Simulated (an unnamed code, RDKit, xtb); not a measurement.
**CH8N2Si: ranking a sample of isomers**

Which of a sample of isomers of CH8N2Si is the most stable in the gas at 298.15 K, and what are its properties? The sample is small against all isomers, and the most stable one of this formula need not be in it.

The funnel: GFN2-xTB relaxations, single points with a density functional, relaxations at B3LYP/def2-SVP, harmonic vibrations, and a last energy at a higher level. All values are calculated.

## Step 1: Drawing up candidates

Isomers were taken from a list of plausible structures; this is a sample, not all of them. That gives 4 candidates.

```
label      SMILES     spin
 c604   CN[SiH2]N  singlet
 c630   CNN[SiH3]  singlet
 c664  C[SiH](N)N  singlet
 c947   NC[SiH2]N  singlet
```

Candidates are built by distance geometry, with a force field where one applies, in up to four conformers (letters a to d).

## Step 2: Search with GFN2-xTB

All 10 starts are relaxed the same way. One of them, c947b (taken from a list of plausible isomers, embedded by distance geometry and MMFF94), in full:

Contents of start.xyz:

```xyz
12
c947b
C      1.398385    -0.103871    -0.034725
N      0.357081     0.561104    -0.863842
N      0.801786    -2.481343    -1.578525
Si     1.212389    -1.972898     0.000108
H      0.295113     0.126513    -1.763162
H     -0.558768     0.415728    -0.495887
H      2.400090     0.220188    -0.453567
H      1.313087     0.291916     1.001879
H      0.063082    -2.390895     0.852890
H      2.425894    -2.625828     0.347747
H      1.610243    -2.388610    -2.208185
H      0.595985    -3.473727    -1.550094
```

Run with:

```console
xtb start.xyz --gfn 2 --opt
```

Standard output (excerpt; [...] marks lines left out):

```text
* xtb version 6.7.1
[...]
          :  # basis functions                  30          :
[...]
          :  # electrons                        26          :
[...]
          :  Hamiltonian                  GFN2-xTB          :
[...]
          :  net charge                          0          :
          :  unpaired electrons                  0          :
[...]
   *** convergence criteria satisfied after 12 iterations ***
[...]
   *** GEOMETRY OPTIMIZATION CONVERGED AFTER 13 ITERATIONS ***
[...]
   *** convergence criteria satisfied after 3 iterations ***
[...]
         ::                     SUMMARY                     ::
         :::::::::::::::::::::::::::::::::::::::::::::::::::::
         :: total energy             -13.781811838403 Eh    ::
         :: gradient norm              0.000581156202 Eh/a0 ::
         :: HOMO-LUMO gap              4.901277320148 eV    ::
         ::.................................................::
         :: SCC energy               -13.944121509802 Eh    ::
         :: -> isotropic ES            0.035100197756 Eh    ::
         :: -> anisotropic ES          0.005756056904 Eh    ::
         :: -> anisotropic XC          0.008336482376 Eh    ::
         :: -> dispersion             -0.006372709176 Eh    ::
         :: repulsion energy           0.162309671399 Eh    ::
         :: add. restraining           0.000000000000 Eh    ::
         :: total charge              -0.000000000000 e     ::
         :::::::::::::::::::::::::::::::::::::::::::::::::::::
[...]
        13        2.0000           -0.3410536              -9.2805 (HOMO)
        14                         -0.1609350              -4.3793 (LUMO)
[...]
     #   Z          covCN         q      C6AA      α(0)
     1   6 C        3.628    -0.084    22.559     6.841
     2   7 N        2.634    -0.347    28.941     7.990
     3   7 N        2.541    -0.406    30.561     8.210
     4  14 Si       3.535     0.458   100.466    19.329
     5   1 H        0.860     0.134     1.518     1.930
     6   1 H        0.860     0.129     1.555     1.954
     7   1 H        0.924     0.013     2.838     2.634
     8   1 H        0.924     0.007     2.939     2.681
     9   1 H        0.918    -0.097     5.469     3.658
    10   1 H        0.916    -0.105     5.756     3.752
    11   1 H        0.861     0.154     1.374     1.836
    12   1 H        0.861     0.145     1.438     1.879
[...]
     #   Z sym  total        # sym  WBO       # sym  WBO       # sym  WBO
 ---------------------------------------------------------------------------
     1   6 C    3.959 --     2 N    1.032     8 H    0.990     7 H    0.984
                             4 Si   0.860
     2   7 N    3.013 --     1 C    1.032     6 H    0.974     5 H    0.971
     3   7 N    3.195 --     4 Si   1.156    12 H    0.971    11 H    0.965
     4  14 Si   3.821 --     3 N    1.156     9 H    0.886    10 H    0.878
                             1 C    0.860
     5   1 H    0.982 --     2 N    0.971
     6   1 H    0.983 --     2 N    0.974
     7   1 H    1.000 --     1 C    0.984
     8   1 H    1.000 --     1 C    0.990
     9   1 H    0.991 --     4 Si   0.886
    10   1 H    0.989 --     4 Si   0.878
    11   1 H    0.976 --     3 N    0.965
[...]
molecular dipole:
                 x           y           z       tot (Debye)
 q only:        0.065      -0.658      -0.151
   full:        0.143      -0.881      -0.289       2.384
molecular quadrupole (traceless):
[...]
          | TOTAL ENERGY              -13.781811838403 Eh   |
          | GRADIENT NORM               0.000581156202 Eh/α |
          | HOMO-LUMO GAP               4.901277320148 eV   |
           -------------------------------------------------
[...]
```

## Step 3: What the search left

10 of the 10 relaxations converged. 10 distinct structures remain:

```
label  start  SMILES after     spin  energy (kcal/mol)
c604a  drawn     CN[SiH2]N  singlet                0.0
c604c  drawn     CN[SiH2]N  singlet                0.6
c604b  drawn     CN[SiH2]N  singlet                1.5
c664a  drawn    C[SiH](N)N  singlet                6.1
c947b  drawn     NC[SiH2]N  singlet               25.7
c947d  drawn     NC[SiH2]N  singlet               25.9
c947a  drawn     NC[SiH2]N  singlet               26.8
c947c  drawn     NC[SiH2]N  singlet               28.0
c630a  drawn     CNN[SiH3]  singlet               29.3
c630b  drawn     CNN[SiH3]  singlet               31.4
```

## Step 4: Screening with a density functional

A choice of the minima (the low ones first, few conformers of a pattern, up to a cap) and the lowest that fell apart get a single point at r2SCAN-D4/def2-SVP on the tight-binding geometry, and one at HF/STO-3G for comparison. The lowest singlets are also tried as triplets at the same geometry (label ending in t). Within 30 kcal/mol but not screened, among others: c604b, c947a, c947c. The first, c604a:

Contents of input.yaml:

```yaml
crystal:
  periodic: [false, false, false]
  atoms:
    - {symbol: C, position_ang: [-1.756349, 1.606036, 1.045920]}
    - {symbol: N, position_ang: [-0.823045, 0.534622, 0.810300]}
    - {symbol: "N", position_ang: [0.622087, -1.359558, -0.445764]}
    - {symbol: Si, position_ang: [-0.588730, -0.166411, -0.741067]}
    - {symbol: H, position_ang: [-1.353389, 2.589759, 0.775776]}
    - {symbol: H, position_ang: [-2.044747, 1.631300, 2.099254]}
    - {symbol: H, position_ang: [-2.647740, 1.432706, 0.446964]}
    - {symbol: H, position_ang: [-0.003385, 0.621906, 1.393343]}
    - {symbol: H, position_ang: [-0.014842, 0.677152, -1.799128]}
    - {symbol: H, position_ang: [-1.923344, -0.630859, -1.148266]}
    - {symbol: H, position_ang: [0.478075, -1.987505, 0.329735]}
    - {symbol: H, position_ang: [0.949237, -1.881695, -1.240466]}
basis:
  gaussian: {orbitals: def2-SVP}
hamiltonian: {xc: r2scan, dispersion: d4}
scf: {lower_state_search: off}
```

Run with:

```console
dft run input.yaml --threads 2 --pin off --max-ram 4350MiB --events-out events.jsonl --progress --plain --runs-dir runs
```

Standard output (excerpt; [...] marks lines left out):

```text
Warning: RAYON_NUM_THREADS=2 ignored (pool sized by the plan → 2); use --threads N
Functional definition: r2SCAN
  name "r2SCAN"
[...]
1162 factors; their error is unknown
[...]
mean field -12017.25644187 eV, -441.6260286499 hartree, gradient 7.8e-6 eV, S^2 0.000000; 0 other end points of the search recorded, 0 dependent functions left out
reference -12017.25645247 eV, -441.6260290393 hartree; 21, 21 occupied and 79, 79 virtual orbitals, 1162 factors
Total energy: -12017.30976757 eV, -441.6279883333 hartree
Checks for a lower state left out: stability, starts, cluster_reference, orbital_swaps, neighbouring_geometries, increment
```

Wall time 2.7 s (2 threads of Intel Xeon at 2.70GHz, shared host); peak memory 0.13 GiB.

Relative energies in kcal/mol, each column from its lowest structure that stays in one piece:

```
 label      SMILES     spin  GFN2-xTB  HF/STO-3G  r2SCAN-D4/def2-SVP
 c664a  C[SiH](N)N  singlet       6.1        0.0                 0.0
 c604c   CN[SiH2]N  singlet       0.6       15.0                17.4
 c604a   CN[SiH2]N  singlet       0.0       15.0                18.5
 c947b   NC[SiH2]N  singlet      25.7       27.6                33.9
 c947d   NC[SiH2]N  singlet      25.9       28.5                34.9
 c630a   CNN[SiH3]  singlet      29.3       46.7                66.7
c664at  C[SiH](N)N  triplet         –          –               149.0
c604ct   CN[SiH2]N  triplet         –          –               156.5
```

Measured from c664a, GFN2-xTB misplaces c630a by 43 kcal/mol against r2SCAN-D4/def2-SVP, so minima dropped on its energies alone could hide the lowest isomer.

## Step 5: Relaxing the best candidates

3 candidates are relaxed at B3LYP/def2-SVP (chosen among the lowest in one piece, one conformer a pattern). The first, c664a:

Contents of input.yaml:

```yaml
basis:
  gaussian:
    orbitals: def2-SVP
crystal:
  periodic: [false, false, false]
  atoms:
    - {symbol: C, position_ang: [0.047902, -0.189274, 2.488661]}
    - {symbol: N, position_ang: [0.632256, -1.614483, 0.036312]}
    - {symbol: N, position_ang: [-1.047305, 0.717811, -0.077938]}
    - {symbol: Si, position_ang: [0.348577, -0.008720, 0.629294]}
    - {symbol: H, position_ang: [-0.722902, -0.923476, 2.700888]}
    - {symbol: H, position_ang: [-0.263820, 0.755267, 2.920558]}
    - {symbol: H, position_ang: [0.951120, -0.503573, 3.002042]}
    - {symbol: H, position_ang: [1.429588, 0.946141, 0.336834]}
    - {symbol: H, position_ang: [0.733676, -1.748605, -0.957297]}
    - {symbol: H, position_ang: [1.291924, -2.201400, 0.520832]}
    - {symbol: H, position_ang: [-1.043619, 0.902669, -1.066937]}
    - {symbol: H, position_ang: [-1.955551, 0.380873, 0.198490]}
hamiltonian:
  xc: {name: B3LYP}
scf:
  lower_state_search: off
relax:
  f_tol: 0.003
```

Run with:

```console
dft run input.yaml --threads 2 --pin off --max-ram 4350MiB --events-out events.jsonl --progress --plain --runs-dir runs
```

Standard output (excerpt; [...] marks lines left out):

```text
Warning: RAYON_NUM_THREADS=2 ignored (pool sized by the plan → 2); use --threads N
[...]
Functional definition: B3LYP
  name "B3LYP"
[...]
1092 factors; integrals over basis functions are off by at most 4.8e-4 eV
[...]
mean field -12021.82341996 eV, -441.7938619991 hartree, gradient 4.4e-6 eV, S^2 0.000000; 0 other end points of the search recorded, 0 dependent functions left out
[...]
reference -12021.82368233 eV, -441.7938716409 hartree; 21, 21 occupied and 79, 79 virtual orbitals, 1092 factors
relax step   1: F+E_penalty+E_count = -12021.82341996 eV  Δ(F+E_penalty+E_count) = +0.000e0 eV  max|allowed force component| = 7.038e-1 eV/Å  Δτ_max = 0.0000 Å  (14 SCF iters, accepted)
[...]
relax step   4: F+E_penalty+E_count = -12021.90188583 eV  Δ(F+E_penalty+E_count) = -1.033e-2 eV  max|allowed force component| = 4.059e-1 eV/Å  Δτ_max = 0.2000 Å  (18 SCF iters, accepted)
[...]
Atom 3 at     0.309746    -0.047058     0.605569 Å, force     0.000071     0.001240    -0.002447 eV/Å
Atom 4 at    -0.700006    -0.847840     2.758758 Å, force     0.000484    -0.000678     0.000599 eV/Å
Atom 5 at    -0.134011     0.838239     2.899724 Å, force    -0.000076    -0.000476    -0.001887 eV/Å
Atom 6 at     1.036218    -0.498020     2.965288 Å, force    -0.001529     0.000053     0.000554 eV/Å
Atom 7 at     1.369460     0.978318     0.323691 Å, force    -0.001389    -0.002279     0.000248 eV/Å
Atom 8 at     0.771302    -1.854219    -0.915000 Å, force    -0.000375    -0.001879    -0.001535 eV/Å
Atom 9 at     1.166724    -2.304568     0.647515 Å, force    -0.000010     0.000633     0.001550 eV/Å
Atom 10 at    -1.162271     1.510579    -0.503435 Å, force    -0.000123     0.000383     0.000843 eV/Å
Atom 11 at    -1.938879     0.036416    -0.292040 Å, force     0.000366     0.000284    -0.000601 eV/Å
Dipole moment:    -0.082221    -0.074338    -0.011053 e Å
Checks for a lower state left out: stability, starts, cluster_reference, orbital_swaps, neighbouring_geometries, increment
```

Run time: 53 s. Hardware: 2 threads of Intel Xeon at 2.70GHz, shared host; peak memory 0.19 GiB.

Energy change by step (eV): 0.0000, -0.0564, -0.0681, -0.0785, -0.0771, -0.0915, -0.0963, -0.0972, -0.0974, -0.1031, -0.0919, -0.1085, -0.1122, -0.1123, -0.1124.

After the run. Bond lengths: C1–Si4 1.887 Å, N2–Si4 1.735 Å, N3–Si4 1.733 Å, C1–H5 1.103 Å, C1–H6 1.103 Å, C1–H7 1.104 Å, Si4–H8 1.501 Å, N2–H9 1.016 Å, N2–H10 1.015 Å, N3–H11 1.014 Å, N3–H12 1.015 Å. Some angles: C1–Si4–N2 105.8°, C1–Si4–N3 117.3°, N2–Si4–N3 106.6°, C1–Si4–H8 107.4°, N2–Si4–H8 117.0°, N3–Si4–H8 103.3°, Si4–C1–H5 111.4°, Si4–C1–H6 110.7°, Si4–C1–H7 111.4°, Si4–N2–H9 119.7°.

## Step 6: After refinement

```
label     spin  r2SCAN-D4/def2-SVP (kcal/mol)  B3LYP/def2-SVP, relaxed (kcal/mol)  time
c664a  singlet                            0.0                                 0.0  53 s
c604c  singlet                           17.4                                15.2  38 s
c947b  singlet                           33.9                                32.9  33 s
```

c664a: Bond lengths: C1–Si4 1.887 Å, N2–Si4 1.735 Å, N3–Si4 1.733 Å, C1–H5 1.103 Å, C1–H6 1.103 Å, C1–H7 1.104 Å, Si4–H8 1.501 Å, N2–H9 1.016 Å, N2–H10 1.015 Å, N3–H11 1.014 Å, N3–H12 1.015 Å. Some angles: C1–Si4–N2 105.8°, C1–Si4–N3 117.3°, N2–Si4–N3 106.6°, C1–Si4–H8 107.4°, N2–Si4–H8 117.0°, N3–Si4–H8 103.3°, Si4–C1–H5 111.4°, Si4–C1–H6 110.7°, Si4–C1–H7 111.4°, Si4–N2–H9 119.7°.

c604c: Bond lengths: C1–N2 1.451 Å, N2–Si4 1.730 Å, N3–Si4 1.730 Å, C1–H5 1.101 Å, C1–H6 1.105 Å, C1–H7 1.109 Å, N2–H8 1.015 Å, Si4–H9 1.500 Å, Si4–H10 1.498 Å, N3–H11 1.015 Å, N3–H12 1.014 Å. Some angles: C1–N2–Si4 126.1°, N2–Si4–N3 109.2°, C1–N2–H8 114.4°, Si4–N2–H8 117.4°, N2–C1–H5 109.3°, N2–C1–H6 111.7°, N2–C1–H7 113.8°, N2–Si4–H9 117.1°, N2–Si4–H10 103.1°, N3–Si4–H9 102.9°.

c947b: Bond lengths: C1–N2 1.472 Å, C1–Si4 1.900 Å, N3–Si4 1.747 Å, N2–H5 1.022 Å, N2–H6 1.021 Å, C1–H7 1.107 Å, C1–H8 1.105 Å, Si4–H9 1.495 Å, Si4–H10 1.504 Å, N3–H11 1.017 Å, N3–H12 1.016 Å. Some angles: N2–C1–Si4 114.5°, C1–Si4–N3 107.8°, C1–N2–H5 109.0°, C1–N2–H6 109.7°, N2–C1–H7 108.9°, N2–C1–H8 109.3°, Si4–C1–H7 109.1°, Si4–C1–H8 110.0°, C1–Si4–H9 110.5°, C1–Si4–H10 110.1°.

## Step 7: Harmonic analysis of the finalists

The lowest few in one piece go on as finalists. Harmonic vibrations at B3LYP/def2-SVP test each finalist and give the zero-point energy and the thermal terms. The first, c664a:

Contents of input.yaml:

```yaml
crystal:
  periodic: [false, false, false]
  atoms:
    - symbol: C
      position_ang: [0.107913, -0.151537, 2.478610]
    - symbol: N
      position_ang: [0.622786, -1.668659, 0.072614]
    - symbol: "N"
      position_ang: [-1.047137, 0.521580, -0.309554]
    - symbol: Si
      position_ang: [0.309746, -0.047058, 0.605569]
    - symbol: H
      position_ang: [-0.700006, -0.847840, 2.758758]
    - symbol: H
      position_ang: [-0.134011, 0.838239, 2.899724]
    - symbol: H
      position_ang: [1.036218, -0.498020, 2.965288]
    - symbol: H
      position_ang: [1.369460, 0.978318, 0.323691]
    - symbol: H
      position_ang: [0.771302, -1.854219, -0.915000]
    - symbol: H
      position_ang: [1.166724, -2.304568, 0.647515]
    - symbol: H
      position_ang: [-1.162271, 1.510579, -0.503435]
    - symbol: H
      position_ang: [-1.938879, 0.036416, -0.292040]
basis:
  gaussian:
    orbitals: def2-SVP
hamiltonian:
  xc: {name: B3LYP}
scf:
  lower_state_search: off
phonons: {}
```

Run with:

```console
dft run input.yaml --threads 2 --pin off --max-ram 4350MiB --events-out events.jsonl --progress --plain --runs-dir runs
```

Standard output (excerpt; [...] marks lines left out):

```text
Warning: RAYON_NUM_THREADS=2 ignored (pool sized by the plan → 2); use --threads N
[... 2 set-up lines as earlier in the session ...]
[...]
1093 factors; integrals over basis functions are off by at most 5.0e-4 eV
[...]
mean field -12021.93578337 eV, -441.7979912780 hartree, gradient 2.1e-6 eV, S^2 0.000000; 0 other end points of the search recorded, 0 dependent functions left out
[...]
reference -12021.93604717 eV, -441.7980009727 hartree; 21, 21 occupied and 79, 79 virtual orbitals, 1093 factors
[...]
1093 factors; integrals over basis functions are off by at most 5.0e-4 eV
mean field -12021.93563294 eV, -441.7979857498 hartree, gradient 9.1e-7 eV, S^2 0.000000; 0 other end points of the search recorded, 0 dependent functions left out
[...]
reference -12021.93589674 eV, -441.7979954445 hartree; 21, 21 occupied and 79, 79 virtual orbitals, 1093 factors
[...]
Atom 6 at     1.036218    -0.498020     2.965288 Å, force    -0.001516     0.000011     0.000548 eV/Å
Atom 7 at     1.369460     0.978318     0.323691 Å, force    -0.001377    -0.002282     0.000219 eV/Å
Atom 8 at     0.771302    -1.854219    -0.915000 Å, force    -0.000365    -0.001926    -0.001559 eV/Å
Atom 9 at     1.166724    -2.304568     0.647515 Å, force    -0.000019     0.000638     0.001570 eV/Å
Atom 10 at    -1.162271     1.510579    -0.503435 Å, force    -0.000033     0.000368     0.000928 eV/Å
Atom 11 at    -1.938879     0.036416    -0.292040 Å, force     0.000348     0.000252    -0.000624 eV/Å
Dipole moment:    -0.082228    -0.074332    -0.011056 e Å
Vibrations: 152.14 205.43 216.01 249.17 288.05 318.61 370.29 423.06 645.51 676.79 708.64 790.19 806.94 839.69 883.26 927.33 967.54 1269.67 1435.12 1436.27 1533.76 1540.43 2160.87 3019.98 3104.29 3115.47 3565.37 3572.34 3659.11 3669.66 cm⁻¹, zero-point energy 2.637827 eV
Checks for a lower state left out: stability, starts, cluster_reference, orbital_swaps, neighbouring_geometries, increment
```

Wall time 2.7 min (2 threads of Intel Xeon at 2.70GHz, shared host); peak memory 0.19 GiB.

## Step 8: Thermal terms of the finalists

At 298.15 K and 1 atm, ideal gas, rigid rotor and harmonic oscillator:

```
label      SMILES     spin  point group  lowest mode (cm⁻¹)  zero-point (kcal/mol)  G − E (kcal/mol)
c664a  C[SiH](N)N  singlet           C1                 152                   60.8              41.8
c604c   CN[SiH2]N  singlet           C1                 118                   61.0              42.0
c947b   NC[SiH2]N  singlet           C1                 114                   61.1              42.1
```

Chiral structures get −RT ln 2 for their mirror image.

## Step 9: Last filter: a higher level

Each finalist gets a single point at CCSD(T)/def2-SVP + MP2/def2-TZVPP - MP2/def2-SVP.

c664a, CCSD(T)/def2-SVP:

Contents of input.yaml:

```yaml
crystal:
  periodic: [false, false, false]
  atoms:
    - {symbol: C, position_ang: [0.107913, -0.151537, 2.478610]}
    - {symbol: N, position_ang: [0.622786, -1.668659, 0.072614]}
    - {symbol: N, position_ang: [-1.047137, 0.521580, -0.309554]}
    - {symbol: Si, position_ang: [0.309746, -0.047058, 0.605569]}
    - {symbol: H, position_ang: [-0.700006, -0.847840, 2.758758]}
    - {symbol: H, position_ang: [-0.134011, 0.838239, 2.899724]}
    - {symbol: H, position_ang: [1.036218, -0.498020, 2.965288]}
    - {symbol: H, position_ang: [1.369460, 0.978318, 0.323691]}
    - {symbol: H, position_ang: [0.771302, -1.854219, -0.915000]}
    - {symbol: H, position_ang: [1.166724, -2.304568, 0.647515]}
    - {symbol: H, position_ang: [-1.162271, 1.510579, -0.503435]}
    - {symbol: H, position_ang: [-1.938879, 0.036416, -0.292040]}
basis:
  gaussian: {orbitals: def2-SVP}
correlation: {method: ccsd_t, frozen_orbitals: {Si: 5, H: 0, "N": 1, C: 1}}
```

Run with:

```console
dft run input.yaml --threads 2 --pin off --max-ram 4350MiB --events-out events.jsonl --progress --plain --runs-dir runs
```

Standard output (excerpt; [...] marks lines left out):

```text
Warning: RAYON_NUM_THREADS=2 ignored (pool sized by the plan → 2); use --threads N
Functional definition: HF
  name "HF"
[...]
1017 factors; integrals over basis functions are off by at most 1.3e-3 eV
[...]
mean field -11979.04051006 eV, -440.2216190594 hartree, gradient 1.1e-6 eV, S^2 0.000000; 0 other end points of the search recorded, 0 dependent functions left out
8 core orbitals not correlated: weight in the atoms' cores, before any rotation towards them, 1.000 or more for the frozen orbitals, at most 0.000 for the correlated occupied ones
reference -11979.04051006 eV, -440.2216190594 hartree; 13, 13 occupied and 79, 79 virtual orbitals, 1017 factors
second order -16.05263983 eV of doubles, -0.00000000 eV of singles
cycle   1  -16.93710515 eV  change   -8.8e-1 eV  update   7.9e-2
[...]
cycle   9  -17.42111108 eV  change    7.3e-6 eV  update   9.6e-6
perturbative correction -0.44001018 eV, -0.0161700759 hartree
Total energy: -11996.90163132 eV, -440.8780031591 hartree
```

It took 6.9 s on 2 threads of Intel Xeon at 2.70GHz, shared host; peak memory 0.43 GiB.

(Part 1 of 2 ends here.)
